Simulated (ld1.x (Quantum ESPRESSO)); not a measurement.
# A PAW potential for Gd, from input to tests

Aim: build the potential from the settings below, then test how well it stands in for the atom: other configurations, scattering, ghost states and the plane-wave cutoff that it needs.

Program: ld1.x (Quantum ESPRESSO) 7.5. Reference atom: LDA (PW92), scalar-relativistic, spherical and spin-unpolarised. All values are calculated.

### 1 Settings

Typed settings, in words:

| Property | Result |
| --- | --- |
| element | gadolinium (Gd, Z = 64) |
| type | PAW |
| frozen core | [Kr] 4d10 |
| valence charge | 18 |
| reference configuration | 4f8 5s2 5p6 5d0 6s2 6p0 |
| partial waves | 5s (bound): rcut 1.75, rcutus 2.35 bohr; 6s (bound): rcut 1.75, rcutus 2.35 bohr; 5p (bound): rcut 2.70, rcutus 3.05 bohr; 6p (bound, empty): rcut 2.70, rcutus 3.05 bohr; 5d (bound, empty): rcut 3.20, rcutus 3.55 bohr; 5d channel at 3.55 Ry: rcut 3.20, rcutus 3.55 bohr; 4f (bound): rcut 1.15, rcutus 1.45 bohr; 4f channel at 0.1 Ry: rcut 1.15, rcutus 1.45 bohr |
| local potential | all-electron potential smoothed inside 3.05 bohr (lloc = -1) |
| core correction | Bessel-smoothed model core, default radius (core density twice the valence density) |
| augmentation charge | BESSEL, radius 1.20 bohr |

The outer shells as boxes (Hund's rule for the drawing; the calculation is spin-unpolarised):

```
[Kr] core
4d [↑↓][↑↓][↑↓][↑↓][↑↓]
4f [↑↓][↑ ][↑ ][↑ ][↑ ][↑ ][↑ ]
5s [↑↓]
5p [↑↓][↑↓][↑↓]
5d [  ][  ][  ][  ][  ]
6s [↑↓]
6p [  ][  ][  ]
```

The nodes and maxima of the atom's own shells, from an earlier all-electron run, set the scale for the radii.

All-electron outer shells of the reference configuration (LDA (PW92), scalar-relativistic, ld1.x):

```tsv
shell	level (eV)	outermost node (bohr)	outermost maximum (bohr)
4p	-268.70	0.29	0.54
4d	-140.73	0.27	0.56
5s	-46.20	0.66	1.21
5p	-24.42	0.70	1.37
6s	-3.81	1.63	3.50
4f	-3.11	–	0.57
5d	-1.59	0.80	2.15
6p	-1.23	1.99	4.85
```

### 2 The generation run

Gd.in

```
 &input
   title='Gd', zed=64., rel=1, dft='PW', iswitch=3,
   config='[Xe] 4f8 5d0 6s2 6p0',
   nld=4, rlderiv=3.85, eminld=-5.0, emaxld=5.0, deld=0.02
 /
 &inputp
   pseudotype=3, lpaw=.true., tm=.true., lloc=-1, rcloc=3.05,
   nlcc=.true., new_core_ps=.true.,
   which_augfun='BESSEL', rmatch_augfun=1.20,
   file_pseudopw='Gd.UPF', file_wfcaegen='ae.wfc', file_wfcncgen='nc.wfc', file_beta='beta', file_chi='chi', file_wfcusgen='us.wfc'
 /
8
5S  1  0   2.00   0.00  1.75  2.35  0.0
6S  2  0   2.00   0.00  1.75  2.35  0.0
5P  2  1   6.00   0.00  2.70  3.05  0.0
6P  3  1   0.00   0.00  2.70  3.05  0.0
5D  3  2   0.00   0.00  3.20  3.55  0.0
5D  3  2   0.00   3.55  3.20  3.55  0.0
4F  4  3   8.00   0.00  1.15  1.45  0.0
4F  4  3   0.00   0.10  1.15  1.45  0.0
 &test
   configts(1)='4f8 5s2 5p6 5d0 6s2 6p0'
 /
```

On the command line:

```sh
$ ld1.x < Gd.in > Gd.out
```

What the program wrote to Gd.out (without the banner and most projector matrices):

```text
     Program LD1 v.7.5
     --------------------------- All-electron run ----------------------------

     Gd
     scalar relativistic calculation

     atomic number is 64.00
     dft =PW   lsd =0 sic =0 latt =0  beta=0.20 tr2=1.0E-14
     Exchange-correlation= PW
                           (   1   4   0   0   0   0   0)
     mesh =1263 r(mesh) = 101.10069 a.u. xmin = -7.00 dx = 0.01250
     1 Ry =  13.60569312 eV, c = 137.03599908

     n l     nl                  e(Ry)          e(Ha)          e(eV)
     1 0     1S 1( 2.00)     -3678.6994     -1839.3497    -50051.2546
     2 0     2S 1( 2.00)      -607.0586      -303.5293     -8259.4528
     2 1     2P 1( 6.00)      -540.3968      -270.1984     -7352.4728
     3 0     3S 1( 2.00)      -134.0902       -67.0451     -1824.3896
     3 1     3P 1( 6.00)      -113.4393       -56.7197     -1543.4206
     4 0     4S 1( 2.00)       -26.5503       -13.2752      -361.2357
     4 1     4P 1( 6.00)       -19.7492        -9.8746      -268.7014
     3 2     3D 1(10.00)       -86.1238       -43.0619     -1171.7740
     5 0     5S 1( 2.00)        -3.3959        -1.6980       -46.2039
     5 1     5P 1( 6.00)        -1.7945        -0.8973       -24.4161
     4 2     4D 1(10.00)       -10.3431        -5.1716      -140.7253
     4 3     4F 1( 8.00)        -0.2283        -0.1141        -3.1059
     5 2     5D 1( 0.00)        -0.1168        -0.0584        -1.5886
     6 0     6S 1( 2.00)        -0.2799        -0.1399        -3.8081
     6 1     6P 1( 0.00)        -0.0905        -0.0453        -1.2319

     final scf error:  5.0E-15 reached in  36 iterations

     Etot =  -22527.411753 Ry,  -11263.705876 Ha, -306501.051165 eV

     Ekin =   24185.747943 Ry,   12092.873971 Ha,  329063.864457 eV
     Encl =  -54996.817700 Ry,  -27498.408850 Ha, -748269.824365 eV
     Eh   =    8766.260908 Ry,    4383.130454 Ha,  119271.055750 eV
     Exc  =    -482.602904 Ry,    -241.301452 Ha,   -6566.147008 eV

     normalization and overlap integrals

     s(1S/1S) =  1.000000  <r> =   0.0219  <r2> =    0.0007  r(max) =   0.0140
     s(2S/2S) =  1.000000  <r> =   0.0933  <r2> =    0.0103  r(max) =   0.0794
     s(2P/2P) =  1.000000  <r> =   0.0824  <r2> =    0.0083  r(max) =   0.0642
     s(3S/3S) =  1.000000  <r> =   0.2446  <r2> =    0.0684  r(max) =   0.2239
     s(3P/3P) =  1.000000  <r> =   0.2432  <r2> =    0.0685  r(max) =   0.2212
     s(4S/4S) =  1.000000  <r> =   0.5538  <r2> =    0.3463  r(max) =   0.5174
     s(4P/4P) =  1.000000  <r> =   0.5866  <r2> =    0.3915  r(max) =   0.5372
     s(3D/3D) =  1.000000  <r> =   0.2212  <r2> =    0.0575  r(max) =   0.1788
     s(5S/5S) =  1.000000  <r> =   1.3521  <r2> =    2.0606  r(max) =   1.2106
     s(5P/5P) =  1.000000  <r> =   1.6029  <r2> =    2.9311  r(max) =   1.3718
     s(4D/4D) =  1.000000  <r> =   0.6389  <r2> =    0.4740  r(max) =   0.5577
     s(4F/4F) =  1.000000  <r> =   0.9410  <r2> =    1.2455  r(max) =   0.5718
     s(5D/5D) =  1.000000  <r> =   3.3356  <r2> =   14.1241  r(max) =   2.1514
     s(6S/6S) =  1.000000  <r> =   4.1558  <r2> =   19.6688  r(max) =   3.5030
     s(6P/6P) =  1.000000  <r> =   5.8891  <r2> =   39.9297  r(max) =   4.8482

     ------------------------ End of All-electron run ------------------------

     --------------------- Generating PAW atomic setup --------------------

      Generating local potential from pseudized AE potential:
      Matching radius rcloc =   3.0500

      Local pseudo, rcloc= 3.053 Estimated cut-off energy=     2.62 Ry

      Computing core charge for nlcc:

       r > 0.82 : true rho core
      Core charge pseudized with two Bessel functions
      Integrated core pseudo-charge :  26.26
      Wfc-us  5S rcutus= 2.378  Estimated cut-off energy=     9.96 Ry
      Wfc-us  6S rcutus= 2.378  Estimated cut-off energy=    20.27 Ry
      Wfc-us  5P rcutus= 3.053  Estimated cut-off energy=     9.42 Ry
      Wfc-us  6P rcutus= 3.053  Estimated cut-off energy=    17.72 Ry
      Wfc-us  5D rcutus= 3.547  Estimated cut-off energy=     9.09 Ry
      Wfc-us  5D rcutus= 3.547  Estimated cut-off energy=    12.82 Ry
      Wfc-us  4F rcutus= 1.442  Estimated cut-off energy=    76.35 Ry
      Wfc-us  4F rcutus= 1.442  Estimated cut-off energy=    80.78 Ry

     Required augmentation: BESSEL   radius:    1.200000
     Suggested rho cutoff for augmentation: 105.49 Ry

     Estimated PAW energy = -668.384459 Ryd

     The PAW screened D coefficients
    -0.89902     0.39104     0.00000     0.00000     0.00000     0.00000
     0.00000     0.00000
     0.39104     0.02240     0.00000     0.00000     0.00000     0.00000
     0.00000     0.00000
     0.00000     0.00000    -1.47269    -0.04066     0.00000     0.00000
     0.00000     0.00000
     0.00000     0.00000    -0.04066    -0.38829     0.00000     0.00000
     0.00000     0.00000
     0.00000     0.00000     0.00000     0.00000    -0.17072     0.08429
     0.00000     0.00000
     0.00000     0.00000     0.00000     0.00000     0.08429     0.49575
     0.00000     0.00000
     0.00000     0.00000     0.00000     0.00000     0.00000     0.00000
    -4.08550    -2.07464
     0.00000     0.00000     0.00000     0.00000     0.00000     0.00000
    -2.07464    -1.06657

     The PAW descreened D coefficients (US)
    -1.37940    -1.65500     0.00000     0.00000     0.00000     0.00000
     0.00000     0.00000
    -1.65500    -1.36329     0.00000     0.00000     0.00000     0.00000
     0.00000     0.00000
     0.00000     0.00000     4.94528    -2.53293     0.00000     0.00000
     0.00000     0.00000
     0.00000     0.00000    -2.53293    -3.53868     0.00000     0.00000
     0.00000     0.00000
     0.00000     0.00000     0.00000     0.00000     2.54636     2.72975
     0.00000     0.00000
     0.00000     0.00000     0.00000     0.00000     2.72975     0.81966
     0.00000     0.00000
     0.00000     0.00000     0.00000     0.00000     0.00000     0.00000
     0.00787     0.20151
     0.00000     0.00000     0.00000     0.00000     0.00000     0.00000
     0.20151     0.20407

     ------------------- End of pseudopotential generation -------------------

     [... the all-electron block is printed once more ...]


     Computing logarithmic derivative in   3.84736
     Computing logarithmic derivative in   3.84736
     Computing the partial wave expansion
     R is outside the sphere for l=    0 j= 0.00
     R is outside the sphere for l=    0 j= 0.00
     R is outside the sphere for l=    1 j= 0.00
     R is outside the sphere for l=    1 j= 0.00
     R is outside the sphere for l=    2 j= 0.00
     R is outside the sphere for l=    2 j= 0.00
     R is outside the sphere for l=    3 j= 0.00
     R is outside the sphere for l=    3 j= 0.00

     ---------------------- Testing the pseudopotential ----------------------

     Gd
     scalar relativistic calculation

     atomic number is 64.00   valence charge is 18.00
     dft = SLA  PW   NOGX NOGC   lsd =0 sic =0 latt =0  beta=0.20 tr2=1.0E-14
     mesh =1263 r(mesh) = 101.10069 xmin = -7.00 dx = 0.01250

     n l     nl             e AE (Ry)        e PS (Ry)    De AE-PS (Ry)
     4 3     4F   1( 8.00)       -0.22828       -0.22828        0.00000
     1 0     5S   1( 2.00)       -3.39593       -3.39594        0.00002
     2 1     5P   1( 6.00)       -1.79455       -1.79453       -0.00002
     3 2     5D   1( 0.00)       -0.11676       -0.11677        0.00001
     2 0     6S   1( 2.00)       -0.27989       -0.27991        0.00003
     3 1     6P   1( 0.00)       -0.09055       -0.09059        0.00004

     eps = 8.2E-15  iter = 13

     Etot =  -22527.411753 Ry,  -11263.705876 Ha, -306501.051165 eV
     Etotps =  -668.384437 Ry,    -334.192218 Ha,   -9093.833533 eV

     Ekin =     430.686923 Ry,     215.343461 Ha,    5859.794101 eV
     Encl =    -825.837075 Ry,    -412.918537 Ha,  -11236.085809 eV
     Ehrt =     209.368718 Ry,     104.684359 Ha,    2848.606530 eV
     Ecxc =    -482.603003 Ry,    -241.301501 Ha,   -6566.148354 eV
     (Ecc =     -95.072218 Ry,     -47.536109 Ha,   -1293.523425 eV)

     ---------------------- End of pseudopotential test ----------------------
```

Run time: 2.1 s. Hardware: 1 thread of Neoverse-N1, shared host. This counts the later configuration tests of the new file too.

All-electron and pseudo partial waves u(r) = r·R(r), from the program's wave files:

| r (bohr) | 6p AE | 6p PS | 5d AE | 5d PS |
| --- | --- | --- | --- | --- |
| 0.178 | 0.0704 | 0.0322 | 0.1218 | 0.0008 |
| 0.355 | -0.0698 | 0.1211 | -0.1482 | 0.0060 |
| 0.533 | -0.0891 | 0.2479 | -0.2115 | 0.0197 |
| 0.710 | 0.0121 | 0.3838 | -0.0854 | 0.0443 |
| 0.888 | 0.1129 | 0.5013 | 0.0878 | 0.0812 |
| 1.065 | 0.1698 | 0.5747 | 0.2415 | 0.1293 |
| 1.243 | 0.1827 | 0.5906 | 0.3605 | 0.1869 |
| 1.420 | 0.1627 | 0.5467 | 0.4441 | 0.2496 |
| 1.598 | 0.1216 | 0.4522 | 0.4996 | 0.3139 |
| 1.775 | 0.0691 | 0.3260 | 0.5330 | 0.3744 |
| 1.953 | 0.0112 | 0.1878 | 0.5504 | 0.4276 |
| 2.130 | -0.0471 | 0.0578 | 0.5562 | 0.4696 |
| 2.308 | -0.1038 | -0.0527 | 0.5538 | 0.4992 |
| 2.485 | -0.1567 | -0.1378 | 0.5457 | 0.5155 |
| 2.662 | -0.2052 | -0.2010 | 0.5338 | 0.5200 |
| 2.840 | -0.2492 | -0.2489 | 0.5193 | 0.5147 |
| 3.018 | -0.2883 | -0.2883 | 0.5031 | 0.5024 |
| 3.195 | -0.3224 | -0.3224 | 0.4860 | 0.4862 |
| 3.373 | -0.3521 | -0.3521 | 0.4682 | 0.4683 |
| 3.550 | -0.3772 | -0.3772 | 0.4503 | 0.4503 |
| 3.728 | -0.3983 | -0.3983 | 0.4322 | 0.4322 |
| 3.905 | -0.4155 | -0.4155 | 0.4142 | 0.4142 |
| 4.083 | -0.4291 | -0.4291 | 0.3964 | 0.3964 |
| 4.260 | -0.4394 | -0.4394 | 0.3789 | 0.3789 |
| 4.438 | -0.4467 | -0.4467 | 0.3616 | 0.3616 |
| 4.615 | -0.4512 | -0.4512 | 0.3449 | 0.3449 |

### 3 Testing the new file in other configurations

Gd.test.in

```
 &input
   title='Gd', zed=64., rel=1, dft='PW', iswitch=2,
   config='[Xe] 4f8 5d0 6s2 6p0'
 /
 &test
   file_pseudo='Gd.UPF', nconf=10,
   configts(1)='4f8 5s2 5p6 5d0 6s2 6p0',
   configts(2)='4f7 5s2 5p6 5d1 6s2 6p0',
   configts(3)='4f7 5s2 5p6 5d1 6s1 6p0',
   configts(4)='4f7 5s2 5p6 5d1 6s0 6p0',
   configts(5)='4f7 5s2 5p6 5d1 6s0 6p2',
   configts(6)='4f6 5s2 5p6 5d0 6s0 6p0',
   configts(7)='4f7 5s2 5p6 5d2 6s0 6p0',
   configts(8)='4f7 5s1 5p6 5d1 6s2 6p0',
   configts(9)='4f8 5s2 5p6 5d0 6s2 6p0', lsdts(9)=1,
   configts(10)='4f7 5s2 5p6 5d1 6s2 6p0', lsdts(10)=1
 /
```

On the command line:

```sh
$ ld1.x < Gd.test.in > Gd.test.out
```

Gd.test.out, the pseudopotential blocks:

```text
     ---------------------- Testing the pseudopotential ----------------------

     Gd
     scalar relativistic calculation

     atomic number is 64.00   valence charge is 18.00
     dft =SLA  PW   NOGX NOGC   lsd =0 sic =0 latt =0  beta=0.20 tr2=1.0E-14
     mesh =1263 r(mesh) = 101.10069 xmin = -7.00 dx = 0.01250

     n l     nl             e AE (Ry)        e PS (Ry)    De AE-PS (Ry)
     4 3     4F   1( 8.00)       -0.22828       -0.22828        0.00000
     1 0     5S   1( 2.00)       -3.39593       -3.39594        0.00002
     2 1     5P   1( 6.00)       -1.79455       -1.79453       -0.00002
     3 2     5D   1( 0.00)       -0.11676       -0.11677        0.00001
     2 0     6S   1( 2.00)       -0.27989       -0.27991        0.00003
     3 1     6P   1( 0.00)       -0.09055       -0.09059        0.00004

     eps = 8.0E-15  iter = 13

     Etot =  -22527.411753 Ry,  -11263.705876 Ha, -306501.051164 eV
     Etotps =  -668.384437 Ry,    -334.192218 Ha,   -9093.833536 eV

     Ekin =     430.686922 Ry,     215.343461 Ha,    5859.794097 eV
     Encl =    -825.837075 Ry,    -412.918537 Ha,  -11236.085809 eV
     Ehrt =     209.368718 Ry,     104.684359 Ha,    2848.606530 eV
     Ecxc =    -482.603003 Ry,    -241.301501 Ha,   -6566.148354 eV
     (Ecc =     -95.072218 Ry,     -47.536109 Ha,   -1293.523425 eV)

     ---------------------- End of pseudopotential test ----------------------
```

9 tests gave no usable energy difference (4f7 5s2 5p6 5d1 6s2 6p0; 4f7 5s2 5p6 5d1 6s1 6p0; 4f7 5s2 5p6 5d1 6s0 6p0; 4f7 5s2 5p6 5d1 6s0 6p2; others); the test run stopped with "negative rho".

### 4 Does it scatter like the atom?

Taken from the files of the generation run. The phase is arctan(r·u′/u) with u = r·R, unwrapped, with energies in Ry. A pole is an energy at which the radial function vanishes at the test radius. The pseudo phase is shifted by a multiple of π to meet the all-electron one at the reference energy. Levels narrower than the energy grid can be missing from the poles. The last column is the largest difference on the grid between −1 and +1 Ry.

| channel | radius (bohr) | reference (Ry) | poles AE | poles PS | window around the reference with phases within 0.05 rad (Ry) | largest difference near zero (rad) |
| --- | --- | --- | --- | --- | --- | --- |
| s | 3.85 | -0.28 | -3.39, 0.67, 4.86 | -3.39, 0.66, 4.37 | below 2.1 | 0.002 |
| p | 3.85 | -0.09 | -1.77, 1.46 | -1.77, 1.31, 4.33 | below 1.7 | 0.018 |
| d | 3.85 | -0.12 | 0.18, 3.00 | 0.19, 3.00 | below 1.1 | 0.034 |
| f | 3.85 | -0.23 | -0.23, 2.03 | -0.23, 2.05 | below 3.0 | 0.004 |

Phases (rad) along the scan:

| E (Ry) | d AE | d PS | f AE | f PS |
| --- | --- | --- | --- | --- |
| -5.00 | 1.454 | 1.454 | 1.459 | 1.459 |
| -4.48 | 1.447 | 1.447 | 1.453 | 1.453 |
| -3.96 | 1.439 | 1.439 | 1.446 | 1.446 |
| -3.44 | 1.429 | 1.429 | 1.438 | 1.438 |
| -2.92 | 1.416 | 1.417 | 1.428 | 1.428 |
| -2.40 | 1.400 | 1.400 | 1.416 | 1.416 |
| -1.88 | 1.376 | 1.376 | 1.399 | 1.399 |
| -1.36 | 1.337 | 1.338 | 1.376 | 1.376 |
| -0.84 | 1.256 | 1.257 | 1.340 | 1.340 |
| -0.32 | 0.798 | 0.801 | 1.243 | 1.243 |
| 0.20 | -1.583 | -1.580 | -1.969 | -1.969 |
| 0.72 | -1.864 | -1.851 | -2.532 | -2.531 |
| 1.24 | -2.657 | -2.539 | -4.285 | -4.282 |
| 1.76 | -4.330 | -4.296 | -4.637 | -4.633 |
| 2.28 | -4.591 | -4.585 | -4.770 | -4.763 |
| 2.80 | -4.687 | -4.685 | -4.910 | -4.887 |
| 3.32 | -4.750 | -4.750 | -5.467 | -5.227 |
| 3.84 | -4.814 | -4.814 | -7.469 | -7.215 |
| 4.36 | -4.921 | -4.914 | -7.725 | -7.663 |
| 4.88 | -5.325 | -5.223 | -7.808 | -7.769 |

### 5 Cutoff and ghost test in a Bessel basis

This step uses the generator's waves and projectors in a separate script. Basis: spherical Bessel functions vanishing at 20 bohr, q² up to the cutoff; potential fixed at the reference.

All-electron valence levels (Ry): 5s -3.3959, 6s -0.2799, 5p -1.7946, 6p -0.0906, 5d -0.1168, 4f -0.2283. The lowest levels of each channel (Ry) by cutoff; the last column sums, over occupied levels, occupation times the distance from the level at 400 Ry. A positive value at high cutoff is not a bound level.

| cutoff (Ry) | s #1 | s #2 | p #1 | p #2 | d #1 | f #1 | Σ f·Δε (mRy) |
| --- | --- | --- | --- | --- | --- | --- | --- |
| 8 | -3.3916 | -0.2557 | -1.7936 | -0.0665 | -0.1166 | 0.0958 | 2656.0 |
| 15 | -3.3956 | -0.2779 | -1.7945 | -0.0901 | -0.1168 | 0.0958 | 2597.7 |
| 25 | -3.3959 | -0.2798 | -1.7946 | -0.0905 | -0.1168 | 0.0958 | 2592.7 |
| 40 | -3.3959 | -0.2799 | -1.7946 | -0.0905 | -0.1168 | -0.0362 | 1537.0 |
| 60 | -3.3959 | -0.2799 | -1.7946 | -0.0905 | -0.1168 | -0.2235 | 38.5 |
| 80 | -3.3959 | -0.2799 | -1.7946 | -0.0905 | -0.1168 | -0.2271 | 9.4 |
| 90 | -3.3959 | -0.2799 | -1.7946 | -0.0905 | -0.1168 | -0.2276 | 5.8 |
| 120 | -3.3959 | -0.2799 | -1.7946 | -0.0905 | -0.1168 | -0.2282 | 1.1 |
| 140 | -3.3959 | -0.2799 | -1.7946 | -0.0905 | -0.1168 | -0.2282 | 0.6 |
| 180 | -3.3959 | -0.2799 | -1.7946 | -0.0905 | -0.1168 | -0.2283 | 0.2 |
| 400 | -3.3959 | -0.2799 | -1.7946 | -0.0905 | -0.1168 | -0.2283 | 0.0 |

The sum stays within 10 mRy from 80 Ry and within 1 mRy from 140 Ry. The sum leaves out empty levels, which can need more. Ghost test: no level below the all-electron spectrum of its channel (s, p, d, f tested).

### 6 Summary of results

| quantity | value |
| --- | --- |
| cutoffs for 10 and 1 mRy, occupied levels | 80 Ry and 140 Ry |
| bound ghosts | none found |
| configuration tests | no usable energy difference |
| largest phase difference near zero energy, channels read | 0.034 rad |
| lowest eigenvalue of the overlap (Bessel basis) | 0.094 (p) |

**Reading.** The test run broke off, so later configurations gave nothing; no test gave an energy difference. The potential is hard: the looser tolerance needs 80 Ry. The slowest occupied level is 4f: taken alone it needs 90 Ry to come within 1 mRy, against 18 Ry for 6s. It is free of bound ghosts as far as tested. Of the channels read, d scatters worst near zero energy, by up to 0.03 rad.
